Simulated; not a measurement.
# TlHgBr2: what a guessed cell relaxes into, part 4 of 4

The task: take a trial cell of TlHgBr2 to zero force and stress.

DFT PBE, scalar-relativistic, plane waves, PAW. Earlier steps stand in the parts before.

## Step 5: Variant: xc rpbe, dispersion d4

input.yaml

```yaml
crystal:
  lattice:
    - [4.5244623748, 0.0, 0.0]
    - [-2.2622311874, 3.918299355, 0.0]
    - [0.0, 0.0, 15.6981314311]
  atoms:
    - { symbol: Tl, position: [0.0, 0.0, 0.25] }
    - { symbol: Tl, position: [0.0, 0.0, 0.75] }
    - { symbol: Hg, position: [0.0, 0.0, 0.0] }
    - { symbol: Hg, position: [0.0, 0.0, 0.5] }
    - { symbol: Br, position: [0.3333333333, 0.6666666667, 0.1164104496] }
    - { symbol: Br, position: [0.6666666667, 0.3333333333, 0.8835895504] }
    - { symbol: Br, position: [0.6666666667, 0.3333333333, 0.6164104496] }
    - { symbol: Br, position: [0.3333333333, 0.6666666667, 0.3835895504] }
basis:
  ecutwfc: 420
kpoints:
  mp_grid: { grid: [12, 12, 4] }
hamiltonian:
  xc: rpbe
  dispersion: d4
scf:
  occupations: { method: gaussian, width: 0.1 }
output:
  forces: true
  eigenvalues: true
  stress: true
```

Run with:

```sh
> dft run input.yaml --threads 1 --pin off --max-ram 2560MiB --backend cpu --events-out ev --progress --plain --runs-dir out
```

The program printed, cut to the lines that bear on the results:

```text
Warning: RAYON_NUM_THREADS=1 ignored (pool sized by the plan → 1); use --threads N
[...]
Pseudopotentials: kind: paw
Pseudopotential: Tl, paw, valence charge 13, recommended cutoff 420 eV (normal), Tl.paw
Pseudopotential: Hg, paw, valence charge 20, recommended cutoff 420 eV (normal), Hg.paw
Pseudopotential: Br, paw, valence charge 7, recommended cutoff 420 eV (normal), Br.paw
Functional definition: RPBE
[...]
Crystal: 8 atoms, lattice volume = 278.300 Å³
Basis set: ecut = 420 eV, 5363 PW (Γ), exchange–correlation on 64×64×216 points (8 copies of the dense FFT grid, shifted against one another)
[...]
WARN: dispersion: an atom stands within reach of a switch of its C6 between two reference coordination numbers of its element: through that C6 alone, e_disp changes by 0.025 eV or more while the distances to its neighbours run over a stretch of 0.05 Å that contains this geometry (sites [...]
  atom   2  Tl     0.00000000    -0.00000000     0.00000000
  atom   3  Hg     0.00000000    -0.00000000     0.00000000
  atom   4  Hg    -0.00000000     0.00000000     0.00000000
  atom   5  Br    -0.00000000    -0.00000000    -0.24159570
  atom   6  Br     0.00000000     0.00000000     0.24159570
  atom   7  Br    -0.00000000     0.00000000    -0.24159570
  atom   8  Br    -0.00000000    -0.00000000     0.24159570
[...]
--- Stress (GPa, compression-positive) ---
        0.020565       0.000000      -0.000000
        0.000000       0.020565      -0.000000
       -0.000000      -0.000000       1.106609
  P = ⅓ Tr σ = 0.3826 GPa (3.826 kbar)
--- Band table (eV; the first three rows and the last of 57) ---
[...]
```

Wall time 32 s (1 thread of AMD EPYC 7B13 (Zen 3), shared host); peak memory 0.94 GiB.

| run | ending | energy change | pressure (GPa) | gap (eV) | force (eV/Å) | cycles | time |
| --- | --- | --- | --- | --- | --- | --- | --- |
| step 4 | converged | - | 0.0 | 0.00 | 0.00 | - | 3.1 min |
| variant | converged | not comparable | 0.4 | 0.00 | 0.24 | 8 | 32 s |

A change of functional puts the total energy on another scale; the pressure goes from 0.0 to 0.4 GPa and the largest force goes from 0.00 to 0.24 eV/Å. The dispersion term changed too.

## Step 6: Outcome

The summary covers parts 1 to 4. Changes of volume or cell count from the first structure of part 1.

| quantity | value |
| --- | --- |
| symmetry at the end (tolerance 0.05 Å) | space group P6_3/mmc (No. 194) |
| conventional cell | a = 4.524 Å, b = 4.524 Å, c = 15.698 Å, α = 90.00°, β = 90.00°, γ = 120.00° |
| volume | 34.79 Å³/atom |
| energy over the elements | -0.44 eV/atom |
| gap on the mesh | none (metal) |

What this shows: The space group P6_3/mmc (No. 194) is kept, and the volume per atom grows by 59.6 % from the first guess. It lies below the elements, which doesn't yet make it stable: competing phases were not computed in this session. No finished test with a distortion of lower symmetry is shown, so the end may be a saddle point. The runs treat Hg, Tl without spin-orbit coupling.
